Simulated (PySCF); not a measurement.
# CH₇N₃Si₂: core binding energies at several levels of theory

Aim: compute the core binding energies of CH₇N₃Si₂ (`N#C[Si@@H](N)[SiH2]N`) at several levels, and see how far they spread and what each costs.

Programs: PySCF 2.14.0, with density-fitted response routines of our own. Each step states its level of theory. These are calculated values for one molecule in the gas phase, unless marked as measured. Atoms count from 0, in the outputs and in this text.

### 1 Starting geometry

13 atoms, charge 0, multiplicity 1; geometry from: GFN2-xTB. The atoms were then displaced at random by about 0.01 Å, so the start is not that level's minimum.

Bonds of the start (Å): N0–C1 1.13, C1–Si2 1.87, Si2–N3 1.70, Si2–Si4 2.32, Si4–N5 1.73, Si2–H6 1.47, N3–H7 1.00, N3–H8 1.04, Si4–H9 1.47, Si4–H10 1.46, N5–H11 1.01, N5–H12 0.98.

### 2 Optimising the geometry at PBE0-D3(BJ)/def2-SVP

What the job is given:

```
{"job": {"xc": "PBE0", "basis": "def2-SVP", "d3": "d3bj", "grid": 1, "shake": 0.01, "kind": "geom"}, "charge": 0, "multiplicity": 1}
N     -2.138630     1.601800     1.951140
C     -1.716910     0.810140     1.271220
Si    -0.895920    -0.493670     0.211220
N     -1.549800    -0.207870    -1.330820
Si     1.382520    -0.105770     0.048030
N      1.894100     0.158450     1.680690
H     -1.318440    -1.737220     0.880840
H     -1.187540    -0.662960    -2.143590
H     -2.585250    -0.123810    -1.397600
H      1.728480     0.985580    -0.868240
H      2.146570    -1.273810    -0.370840
H      1.392610     0.793230     2.277890
H      2.854040     0.239010     1.872400
```

Command:

```
$ OMP_NUM_THREADS=1 python probes_run.py task.json out
```

This one command runs all jobs of the session in turn.

The program printed:

```text
step   0  E = -784.77358810  max force = 0.066700
step   1  E = -784.78396214  max force = 0.007312
step   2  E = -784.78433964  max force = 0.001709
step   3  E = -784.78455108  max force = 0.002551
step   4  E = -784.78467380  max force = 0.002651
step   5  E = -784.78488452  max force = 0.001827
step   6  E = -784.78513212  max force = 0.001621
step   7  E = -784.78563805  max force = 0.005232
step   8  E = -784.78601376  max force = 0.007376
step   9  E = -784.78662437  max force = 0.005449
step  10  E = -784.78708564  max force = 0.002943
step  11  E = -784.78750039  max force = 0.003393
step  12  E = -784.78768618  max force = 0.003210
step  13  E = -784.78789178  max force = 0.002056
step  14  E = -784.78799775  max force = 0.000811
step  15  E = -784.78803395  max force = 0.000897
step  16  E = -784.78803809  max force = 0.000783
step  17  E = -784.78804317  max force = 0.000416
optimisation converged
```

Run time: 2.1 min. Hardware: 1 thread of Arm Neoverse V1, shared host; peak memory 0.55 GiB.

Along the way:

```csv
step,energy from step 0 (eV),largest force component (eV/Å)
0,0.0000,3.4299
1,-0.2823,0.3760
2,-0.2926,0.0879
3,-0.2983,0.1312
4,-0.3017,0.1363
5,-0.3074,0.0939
6,-0.3141,0.0834
7,-0.3279,0.2690
8,-0.3381,0.3793
9,-0.3547,0.2802
10,-0.3673,0.1513
11,-0.3786,0.1745
12,-0.3836,0.1651
13,-0.3892,0.1057
14,-0.3921,0.0417
15,-0.3931,0.0461
16,-0.3932,0.0403
17,-0.3933,0.0214
```

Distances of close pairs at the start and the end, largest changes first:

```
   bond  before (Å)  after (Å)  change (Å)
 Si4–H9       1.466      1.507      +0.040
Si4–H10       1.457      1.494      +0.037
  N0–C1       1.126      1.161      +0.036
 N5–H12       0.982      1.013      +0.031
Si2–Si4       2.317      2.345      +0.028
  N3–H8       1.041      1.014      -0.027
 Si2–N3       1.699      1.720      +0.021
 C1–Si2       1.870      1.886      +0.016
```

The final coordinates are the input of the step that follows.

| at the end point | value |
| --- | --- |
| point group (found at 0.08 Å tolerance) | C1 |
| rotational constants (GHz, main isotopes) | 2.483, 1.847, 1.149 |
| dipole moment (D) | 2.75 |

### 3 Core-electron binding energies: SCAN, X2C

What the job is given:

```
{"job": {"kind": "xps"}, "charge": 0, "multiplicity": 1}
N     -1.843496     1.437240     2.135508
C     -1.537690     0.625586     1.363068
Si    -0.881573    -0.617480     0.105108
N     -1.547857    -0.433226    -1.470222
Si     1.415039    -0.144616     0.133370
N      1.743049     0.375014     1.747575
H     -1.285106    -1.940499     0.655752
H     -1.235206     0.332578    -2.056593
H     -2.519163    -0.661464    -1.652198
H      1.670755     0.838450    -0.979499
H      2.230548    -1.358650    -0.172179
H      1.101554     1.015533     2.204985
H      2.694622     0.514974     2.067069
```

With the program's defaults for keys left out, this is: delta-SCF UKS SCAN, pcX-2 on the ionised atom, pcseg-1 elsewhere, spin-free X2C.

The program printed:

```text
ground state, core basis on atom 0 (N), 158 functions
  cycle   1  E = -786.56540019  |g| = 6.82e-01
  cycle   2  E = -786.28646736  |g| = 1.27e+00
  cycle   3  E = -786.63814517  |g| = 3.69e-01
  cycle   4  E = -786.66764566  |g| = 9.03e-02
  cycle   5  E = -786.66954971  |g| = 2.23e-02
  cycle   6  E = -786.66966890  |g| = 5.12e-03
  cycle   7  E = -786.66967551  |g| = 2.38e-03
  cycle   8  E = -786.66967619  |g| = 1.17e-03
  cycle   9  E = -786.66967857  |g| = 2.45e-04
  E(ground) = -786.74300112 Eh
hole in N 1s of atom 0
  cycle   1  E = -771.08037007  |g| = 1.84e+00
  cycle   2  E = -766.85314817  |g| = 2.81e+00
  cycle   3  E = -770.96571476  |g| = 1.19e+00
  cycle   4  E = -771.57282395  |g| = 7.28e-01
  cycle   5  E = -771.73224459  |g| = 3.89e-01
  cycle   6  E = -771.78566806  |g| = 1.08e-01
  cycle   7  E = -771.79467719  |g| = 3.09e-02
  cycle   8  E = -771.79532126  |g| = 1.63e-02
  cycle   9  E = -771.79557434  |g| = 6.64e-03
  cycle  10  E = -771.79564465  |g| = 5.03e-03
  cycle  11  E = -771.79567108  |g| = 3.78e-03
  cycle  12  E = -771.79568280  |g| = 1.01e-03
  cycle  13  E = -771.79568359  |g| = 3.15e-04
  E(ion) = -771.86873854 Eh   <S^2> = 0.8181   hole on atom = 1.000   binding energy = 404.749 eV
ground state, core basis on atom 1 (C), 158 functions
  cycle   1  E = -786.65959699  |g| = 5.95e-02
  cycle   2  E = -786.65883186  |g| = 6.23e-02
  cycle   3  E = -786.65875078  |g| = 6.43e-02
  cycle   4  E = -786.65970041  |g| = 4.61e-03
  cycle   5  E = -786.65970823  |g| = 4.78e-04
  E(ground) = -786.73630533 Eh
hole in C 1s of atom 1
  cycle   1  E = -775.39836152  |g| = 1.50e+00
  cycle   2  E = -770.33490809  |g| = 2.73e+00
  cycle   3  E = -774.83858365  |g| = 1.36e+00
  cycle   4  E = -775.71406525  |g| = 7.29e-01
  cycle   5  E = -775.87691944  |g| = 4.18e-01
  cycle   6  E = -775.91061642  |g| = 2.28e-01
  cycle   7  E = -775.95445333  |g| = 4.64e-02
  cycle   8  E = -775.95528433  |g| = 3.21e-02
  cycle   9  E = -775.95585411  |g| = 9.64e-03
  cycle  10  E = -775.95596126  |g| = 4.98e-03
  cycle  11  E = -775.95601995  |g| = 3.16e-03
  cycle  12  E = -775.95605358  |g| = 1.93e-03
  cycle  13  E = -775.95606193  |g| = 5.65e-04
  cycle  14  E = -775.95606202  |g| = 2.54e-04
  E(ion) = -776.03050591 Eh   <S^2> = 0.8194   hole on atom = 1.000   binding energy = 291.320 eV
ground state, core basis on atom 2 (Si), 169 functions
  cycle   1  E = -786.75386116  |g| = 2.89e-01
  cycle   2  E = -786.75208432  |g| = 1.00e-01
  cycle   3  E = -786.73966035  |g| = 2.49e-01
  cycle   4  E = -786.75420126  |g| = 1.76e-02
  cycle   5  E = -786.75425097  |g| = 2.35e-03
  cycle   6  E = -786.75425208  |g| = 6.99e-04
  cycle   7  E = -786.75425129  |g| = 2.31e-04
  E(ground) = -786.78738273 Eh
hole in Si 1s of atom 2
  cycle   1  E = -717.79506824  |g| = 4.35e+00
  cycle   2  E = -715.78528686  |g| = 2.73e+00
  cycle   3  E = -713.22792768  |g| = 2.61e+00
  cycle   4  E = -718.54360417  |g| = 7.91e-01
  cycle   5  E = -718.71039609  |g| = 5.53e-01
  cycle   6  E = -718.83927090  |g| = 2.03e-01
  cycle   7  E = -718.85556480  |g| = 9.08e-02
  cycle   8  E = -718.85894021  |g| = 3.13e-02
  cycle   9  E = -718.85942780  |g| = 7.25e-03
  cycle  10  E = -718.85945381  |g| = 1.17e-03
  cycle  11  E = -718.85945455  |g| = 3.63e-04
  E(ion) = -718.90057239 Eh   <S^2> = 0.7521   hole on atom = 1.000   binding energy = 1847.294 eV
hole in Si 2p of atom 2
  cycle   1  E = -782.45730385  |g| = 1.24e+00
  cycle   2  E = -781.07742175  |g| = 1.80e+00
  cycle   3  E = -782.38228921  |g| = 8.98e-01
  cycle   4  E = -782.72564031  |g| = 3.60e-01
  cycle   5  E = -782.75024426  |g| = 2.92e-01
  cycle   6  E = -782.78759066  |g| = 6.28e-02
  cycle   7  E = -782.78969131  |g| = 1.39e-02
  cycle   8  E = -782.78976978  |g| = 8.24e-03
  cycle   9  E = -782.78979957  |g| = 2.08e-03
  cycle  10  E = -782.78980133  |g| = 5.76e-04
  cycle  11  E = -782.78980149  |g| = 2.12e-04
  E(ion) = -782.83381697 Eh   <S^2> = 0.7526   hole on atom = 1.003   binding energy = 107.582 eV
  2p3/2 = 107.397 eV   2p1/2 = 108.021 eV
ground state, core basis on atom 3 (N), 158 functions
  cycle   1  E = -786.67054977  |g| = 7.56e-02
  cycle   2  E = -786.67048853  |g| = 2.93e-02
  cycle   3  E = -786.67043308  |g| = 3.43e-02
  cycle   4  E = -786.67068542  |g| = 5.07e-03
  cycle   5  E = -786.67069176  |g| = 2.06e-03
  cycle   6  E = -786.67069292  |g| = 5.10e-04
  cycle   7  E = -786.67069184  |g| = 1.03e-04
  E(ground) = -786.74340874 Eh
hole in N 1s of atom 3
  cycle   1  E = -771.07751486  |g| = 1.86e+00
  cycle   2  E = -768.48938371  |g| = 2.48e+00
  cycle   3  E = -771.26795076  |g| = 9.95e-01
  cycle   4  E = -771.68835085  |g| = 4.51e-01
  cycle   5  E = -771.67182443  |g| = 4.82e-01
  cycle   6  E = -771.77544149  |g| = 1.18e-01
  cycle   7  E = -771.78163042  |g| = 2.04e-02
  cycle   8  E = -771.78185154  |g| = 4.98e-03
  cycle   9  E = -771.78186688  |g| = 1.46e-03
  cycle  10  E = -771.78187045  |g| = 5.03e-04
  cycle  11  E = -771.78186851  |g| = 2.48e-04
  E(ion) = -771.85355906 Eh   <S^2> = 0.7646   hole on atom = 1.000   binding energy = 405.173 eV
ground state, core basis on atom 4 (Si), 169 functions
  cycle   1  E = -786.75265483  |g| = 2.88e-01
  cycle   2  E = -786.75273913  |g| = 3.70e-02
  cycle   3  E = -786.75263395  |g| = 3.44e-02
  cycle   4  E = -786.75269092  |g| = 2.69e-02
  cycle   5  E = -786.75285607  |g| = 3.81e-03
  cycle   6  E = -786.75285965  |g| = 6.70e-04
  cycle   7  E = -786.75286060  |g| = 8.20e-05
  E(ground) = -786.78595928 Eh
hole in Si 1s of atom 4
  cycle   1  E = -717.81385110  |g| = 4.35e+00
  cycle   2  E = -716.32437735  |g| = 2.53e+00
  cycle   3  E = -714.74348945  |g| = 2.14e+00
  cycle   4  E = -718.60393537  |g| = 7.48e-01
  cycle   5  E = -718.77180779  |g| = 4.65e-01
  cycle   6  E = -718.85032878  |g| = 2.40e-01
  cycle   7  E = -718.87331697  |g| = 9.67e-02
  cycle   8  E = -718.87765425  |g| = 1.82e-02
  cycle   9  E = -718.87781961  |g| = 5.37e-03
  cycle  10  E = -718.87783353  |g| = 2.04e-03
  cycle  11  E = -718.87783623  |g| = 6.44e-04
  cycle  12  E = -718.87783594  |g| = 1.51e-04
  E(ion) = -718.91881203 Eh   <S^2> = 0.7524   hole on atom = 1.000   binding energy = 1846.759 eV
hole in Si 2p of atom 4
  cycle   1  E = -782.47447867  |g| = 1.23e+00
  cycle   2  E = -781.91390915  |g| = 1.37e+00
  cycle   3  E = -782.65071259  |g| = 5.37e-01
  cycle   4  E = -782.76412738  |g| = 2.91e-01
  cycle   5  E = -782.77921058  |g| = 2.27e-01
  cycle   6  E = -782.80273856  |g| = 5.20e-02
  cycle   7  E = -782.80412917  |g| = 9.21e-03
  cycle   8  E = -782.80417369  |g| = 4.08e-03
  cycle   9  E = -782.80417954  |g| = 1.84e-03
  cycle  10  E = -782.80418210  |g| = 4.94e-04
  E(ion) = -782.84909850 Eh   <S^2> = 0.7519   hole on atom = 1.002   binding energy = 107.127 eV
  2p3/2 = 106.935 eV   2p1/2 = 107.559 eV
ground state, core basis on atom 5 (N), 158 functions
  cycle   1  E = -786.67051226  |g| = 7.56e-02
  cycle   2  E = -786.67045608  |g| = 2.88e-02
  cycle   3  E = -786.67038168  |g| = 3.55e-02
  cycle   4  E = -786.67063093  |g| = 1.28e-02
  cycle   5  E = -786.67066981  |g| = 3.42e-03
  cycle   6  E = -786.67067233  |g| = 3.19e-04
  E(ground) = -786.74329961 Eh
hole in N 1s of atom 5
  cycle   1  E = -771.09271279  |g| = 1.86e+00
  cycle   2  E = -768.39716330  |g| = 2.50e+00
  cycle   3  E = -771.32726274  |g| = 9.47e-01
  cycle   4  E = -771.73749803  |g| = 3.58e-01
  cycle   5  E = -771.77235575  |g| = 2.20e-01
  cycle   6  E = -771.78157930  |g| = 1.73e-01
  cycle   7  E = -771.79545574  |g| = 2.01e-02
  cycle   8  E = -771.79568258  |g| = 4.77e-03
  cycle   9  E = -771.79569543  |g| = 1.47e-03
  cycle  10  E = -771.79569642  |g| = 6.69e-04
  cycle  11  E = -771.79569675  |g| = 2.40e-04
  E(ion) = -771.86677517 Eh   <S^2> = 0.7647   hole on atom = 1.000   binding energy = 404.811 eV
```

Run time: 64 s. Hardware: 1 thread of Arm Neoverse V1, shared host; peak memory 0.61 GiB.

The holes in one table. −ε is the ground-state orbital energy:

```csv
hole,stands for,environment,ΔSCF (eV; 2p as the shell's mean),−ε (eV),⟨S²⟩
N1s on N0,N0,nitrile nitrogen,404.75,386.0,0.818
C1s on C1,C1,nitrile carbon,291.32,274.1,0.819
Si1s on Si2,Si2,"silicon bonded to C, N, Si, H",1847.29,1794.3,0.752
Si2p on Si2,Si2,"silicon bonded to C, N, Si, H",107.60,97.0,0.753
N1s on N3,N3,"nitrogen bonded to Si, 2 H",405.17,386.2,0.765
Si1s on Si4,Si4,"silicon bonded to N, Si, 2 H",1846.76,1793.7,0.752
Si2p on Si4,Si4,"silicon bonded to N, Si, 2 H",107.14,96.5,0.752
N1s on N5,N5,"nitrogen bonded to Si, 2 H",404.81,385.8,0.765
```

With the spin-orbit splitting: Si2 2p3/2 107.40, 2p1/2 108.02 eV; Si4 2p3/2 106.94, 2p1/2 107.56 eV. The table gives each 2p level as the mean over the whole 2p shell (two parts 2p3/2, one part 2p1/2), which differs a little from the single hole in the log.

### 4 Core-electron binding energies: B3LYP, X2C

Same as in step 3 but for these lines:

```diff
@@ -1,2 +1,2 @@
-{"job": {"kind": "xps"}, "charge": 0, "multiplicity": 1}
+{"job": {"kind": "xps", "xc": "B3LYP"}, "charge": 0, "multiplicity": 1}
 N     -1.843496     1.437240     2.135508
```

Level: delta-SCF UKS B3LYP, pcX-2 on the ionised atom, pcseg-1 elsewhere, spin-free X2C.

The program printed:

```text
ground state, core basis on atom 0 (N), 158 functions
  cycle   1  E = -786.73154036  |g| = 6.36e-01
  cycle   2  E = -786.50369210  |g| = 1.19e+00
  cycle   3  E = -786.80905013  |g| = 2.55e-01
  cycle   4  E = -786.82209183  |g| = 6.98e-02
  cycle   5  E = -786.82313637  |g| = 1.47e-02
  cycle   6  E = -786.82319234  |g| = 2.60e-03
  cycle   7  E = -786.82319393  |g| = 6.52e-04
  cycle   8  E = -786.82319270  |g| = 3.12e-04
  E(ground) = -786.82270517 Eh
hole in N 1s of atom 0
  cycle   1  E = -771.24220233  |g| = 1.85e+00
  cycle   2  E = -767.30017094  |g| = 2.84e+00
  cycle   3  E = -771.28996774  |g| = 1.08e+00
  cycle   4  E = -771.78495297  |g| = 6.29e-01
  cycle   5  E = -771.91531075  |g| = 2.80e-01
  cycle   6  E = -771.94218388  |g| = 6.88e-02
  cycle   7  E = -771.94511412  |g| = 2.47e-02
  cycle   8  E = -771.94539716  |g| = 8.27e-03
  cycle   9  E = -771.94544300  |g| = 4.37e-03
  cycle  10  E = -771.94545474  |g| = 2.06e-03
  cycle  11  E = -771.94546050  |g| = 9.19e-04
  cycle  12  E = -771.94546200  |g| = 3.03e-04
  E(ion) = -771.94493937 Eh   <S^2> = 0.7779   hole on atom = 1.000   binding energy = 404.845 eV
ground state, core basis on atom 1 (C), 158 functions
  cycle   1  E = -786.81517665  |g| = 5.30e-02
  cycle   2  E = -786.81369847  |g| = 8.93e-02
  cycle   3  E = -786.81528916  |g| = 2.54e-02
  cycle   4  E = -786.81542715  |g| = 3.01e-03
  cycle   5  E = -786.81543102  |g| = 4.22e-04
  E(ground) = -786.81493773 Eh
hole in C 1s of atom 1
  cycle   1  E = -775.55744430  |g| = 1.51e+00
  cycle   2  E = -771.01613179  |g| = 2.75e+00
  cycle   3  E = -775.39261133  |g| = 1.12e+00
  cycle   4  E = -775.89877410  |g| = 6.97e-01
  cycle   5  E = -776.07430135  |g| = 2.62e-01
  cycle   6  E = -776.09681295  |g| = 1.11e-01
  cycle   7  E = -776.10340368  |g| = 1.66e-02
  cycle   8  E = -776.10360889  |g| = 6.05e-03
  cycle   9  E = -776.10367054  |g| = 3.60e-03
  cycle  10  E = -776.10369581  |g| = 2.68e-03
  cycle  11  E = -776.10371070  |g| = 1.53e-03
  cycle  12  E = -776.10371643  |g| = 4.67e-04
  E(ion) = -776.10318301 Eh   <S^2> = 0.7817   hole on atom = 1.000   binding energy = 291.482 eV
ground state, core basis on atom 2 (Si), 169 functions
  cycle   1  E = -786.88134162  |g| = 1.65e-01
  cycle   2  E = -786.88145693  |g| = 3.87e-02
  cycle   3  E = -786.88154581  |g| = 2.11e-02
  cycle   4  E = -786.88160845  |g| = 5.79e-03
  cycle   5  E = -786.88161567  |g| = 2.24e-03
  cycle   6  E = -786.88161851  |g| = 3.08e-04
  E(ground) = -786.88114178 Eh
hole in Si 1s of atom 2
  cycle   1  E = -717.96144826  |g| = 4.39e+00
  cycle   2  E = -717.95624285  |g| = 2.19e+00
  cycle   3  E = -718.24425401  |g| = 1.25e+00
  cycle   4  E = -718.81446072  |g| = 7.10e-01
  cycle   5  E = -719.02412882  |g| = 2.05e-01
  cycle   6  E = -719.04299387  |g| = 5.90e-02
  cycle   7  E = -719.04433333  |g| = 1.82e-02
  cycle   8  E = -719.04449581  |g| = 3.16e-03
  cycle   9  E = -719.04450178  |g| = 7.56e-04
  cycle  10  E = -719.04450084  |g| = 4.05e-04
  E(ion) = -719.04410824 Eh   <S^2> = 0.7517   hole on atom = 1.000   binding energy = 1845.940 eV
hole in Si 2p of atom 2
  cycle   1  E = -782.59150899  |g| = 1.23e+00
  cycle   2  E = -782.36087887  |g| = 1.21e+00
  cycle   3  E = -782.72456902  |g| = 6.63e-01
  cycle   4  E = -782.90962328  |g| = 1.93e-01
  cycle   5  E = -782.92440141  |g| = 6.16e-02
  cycle   6  E = -782.92601085  |g| = 2.33e-02
  cycle   7  E = -782.92626211  |g| = 3.47e-03
  cycle   8  E = -782.92626784  |g| = 8.70e-04
  cycle   9  E = -782.92626903  |g| = 3.44e-04
  E(ion) = -782.92585936 Eh   <S^2> = 0.7519   hole on atom = 1.002   binding energy = 107.629 eV
  2p3/2 = 107.390 eV   2p1/2 = 108.010 eV
ground state, core basis on atom 3 (N), 158 functions
  cycle   1  E = -786.82440948  |g| = 5.35e-02
  cycle   2  E = -786.82438925  |g| = 1.98e-02
  cycle   3  E = -786.82437607  |g| = 2.19e-02
  cycle   4  E = -786.82447444  |g| = 2.24e-03
  cycle   5  E = -786.82447778  |g| = 7.84e-04
  cycle   6  E = -786.82447774  |g| = 1.92e-04
  E(ground) = -786.82399587 Eh
hole in N 1s of atom 3
  cycle   1  E = -771.24289949  |g| = 1.87e+00
  cycle   2  E = -768.90720659  |g| = 2.42e+00
  cycle   3  E = -771.52194755  |g| = 9.10e-01
  cycle   4  E = -771.88948949  |g| = 3.33e-01
  cycle   5  E = -771.91383039  |g| = 2.34e-01
  cycle   6  E = -771.93222206  |g| = 1.14e-01
  cycle   7  E = -771.93790848  |g| = 1.34e-02
  cycle   8  E = -771.93799851  |g| = 2.78e-03
  cycle   9  E = -771.93800362  |g| = 6.87e-04
  cycle  10  E = -771.93800460  |g| = 2.36e-04
  E(ion) = -771.93772442 Eh   <S^2> = 0.7584   hole on atom = 1.000   binding energy = 405.076 eV
ground state, core basis on atom 4 (Si), 169 functions
  cycle   1  E = -786.88009999  |g| = 1.65e-01
  cycle   2  E = -786.88018926  |g| = 3.84e-02
  cycle   3  E = -786.88021436  |g| = 2.69e-02
  cycle   4  E = -786.88031435  |g| = 1.30e-02
  cycle   5  E = -786.88035025  |g| = 3.52e-03
  cycle   6  E = -786.88035112  |g| = 5.45e-04
  cycle   7  E = -786.88035233  |g| = 4.67e-05
  E(ground) = -786.87989031 Eh
hole in Si 1s of atom 4
  cycle   1  E = -717.97947164  |g| = 4.39e+00
  cycle   2  E = -718.25422891  |g| = 2.04e+00
  cycle   3  E = -718.80067499  |g| = 7.09e-01
  cycle   4  E = -718.96267003  |g| = 4.64e-01
  cycle   5  E = -719.04003727  |g| = 2.22e-01
  cycle   6  E = -719.06204145  |g| = 5.13e-02
  cycle   7  E = -719.06314524  |g| = 1.11e-02
  cycle   8  E = -719.06320436  |g| = 1.88e-03
  cycle   9  E = -719.06320488  |g| = 7.21e-04
  cycle  10  E = -719.06320607  |g| = 2.42e-04
  E(ion) = -719.06275768 Eh   <S^2> = 0.7518   hole on atom = 1.000   binding energy = 1845.398 eV
hole in Si 2p of atom 4
  cycle   1  E = -782.60900514  |g| = 1.23e+00
  cycle   2  E = -782.58108017  |g| = 1.03e+00
  cycle   3  E = -782.90647371  |g| = 2.76e-01
  cycle   4  E = -782.92678908  |g| = 1.97e-01
  cycle   5  E = -782.94183894  |g| = 7.08e-02
  cycle   6  E = -782.94396214  |g| = 2.20e-02
  cycle   7  E = -782.94418791  |g| = 1.72e-03
  cycle   8  E = -782.94418963  |g| = 7.67e-04
  cycle   9  E = -782.94419075  |g| = 3.55e-04
  E(ion) = -782.94373578 Eh   <S^2> = 0.7527   hole on atom = 1.002   binding energy = 107.108 eV
  2p3/2 = 106.885 eV   2p1/2 = 107.504 eV
ground state, core basis on atom 5 (N), 158 functions
  cycle   1  E = -786.82433125  |g| = 5.42e-02
  cycle   2  E = -786.82429271  |g| = 2.39e-02
  cycle   3  E = -786.82428936  |g| = 2.51e-02
  cycle   4  E = -786.82441439  |g| = 5.86e-03
  cycle   5  E = -786.82442147  |g| = 1.83e-03
  cycle   6  E = -786.82442460  |g| = 1.08e-04
  E(ground) = -786.82384956 Eh
hole in N 1s of atom 5
  cycle   1  E = -771.25720902  |g| = 1.87e+00
  cycle   2  E = -770.70838360  |g| = 2.01e+00
  cycle   3  E = -771.90738484  |g| = 3.37e-01
  cycle   4  E = -771.92530532  |g| = 2.43e-01
  cycle   5  E = -771.94891277  |g| = 7.92e-02
  cycle   6  E = -771.95102857  |g| = 3.98e-02
  cycle   7  E = -771.95172421  |g| = 4.19e-03
  cycle   8  E = -771.95173554  |g| = 1.51e-03
  cycle   9  E = -771.95173790  |g| = 5.04e-04
  cycle  10  E = -771.95173832  |g| = 1.87e-04
  E(ion) = -771.95104238 Eh   <S^2> = 0.7584   hole on atom = 1.000   binding energy = 404.710 eV
```

Wall time 82 s (1 thread of Arm Neoverse V1, shared host); peak memory 0.74 GiB.

Binding energies by hole, beside the orbital energy of the ground state; the difference holds orbital relaxation and, for a density functional, its self-interaction error:

```csv
hole,stands for,environment,ΔSCF (eV; 2p as the shell's mean),−ε (eV),⟨S²⟩
N1s on N0,N0,nitrile nitrogen,404.84,389.8,0.778
C1s on C1,C1,nitrile carbon,291.48,277.4,0.782
Si1s on Si2,Si2,"silicon bonded to C, N, Si, H",1845.94,1803.8,0.752
Si2p on Si2,Si2,"silicon bonded to C, N, Si, H",107.60,99.6,0.752
N1s on N3,N3,"nitrogen bonded to Si, 2 H",405.08,389.9,0.758
Si1s on Si4,Si4,"silicon bonded to N, Si, 2 H",1845.40,1803.3,0.752
Si2p on Si4,Si4,"silicon bonded to N, Si, 2 H",107.09,99.1,0.753
N1s on N5,N5,"nitrogen bonded to Si, 2 H",404.71,389.5,0.758
```

With the spin-orbit splitting: Si2 2p3/2 107.39, 2p1/2 108.01 eV; Si4 2p3/2 106.89, 2p1/2 107.50 eV. The table gives each 2p level as the mean over the whole 2p shell (two parts 2p3/2, one part 2p1/2), which differs a little from the single hole in the log.

[end of part 1 of 4]
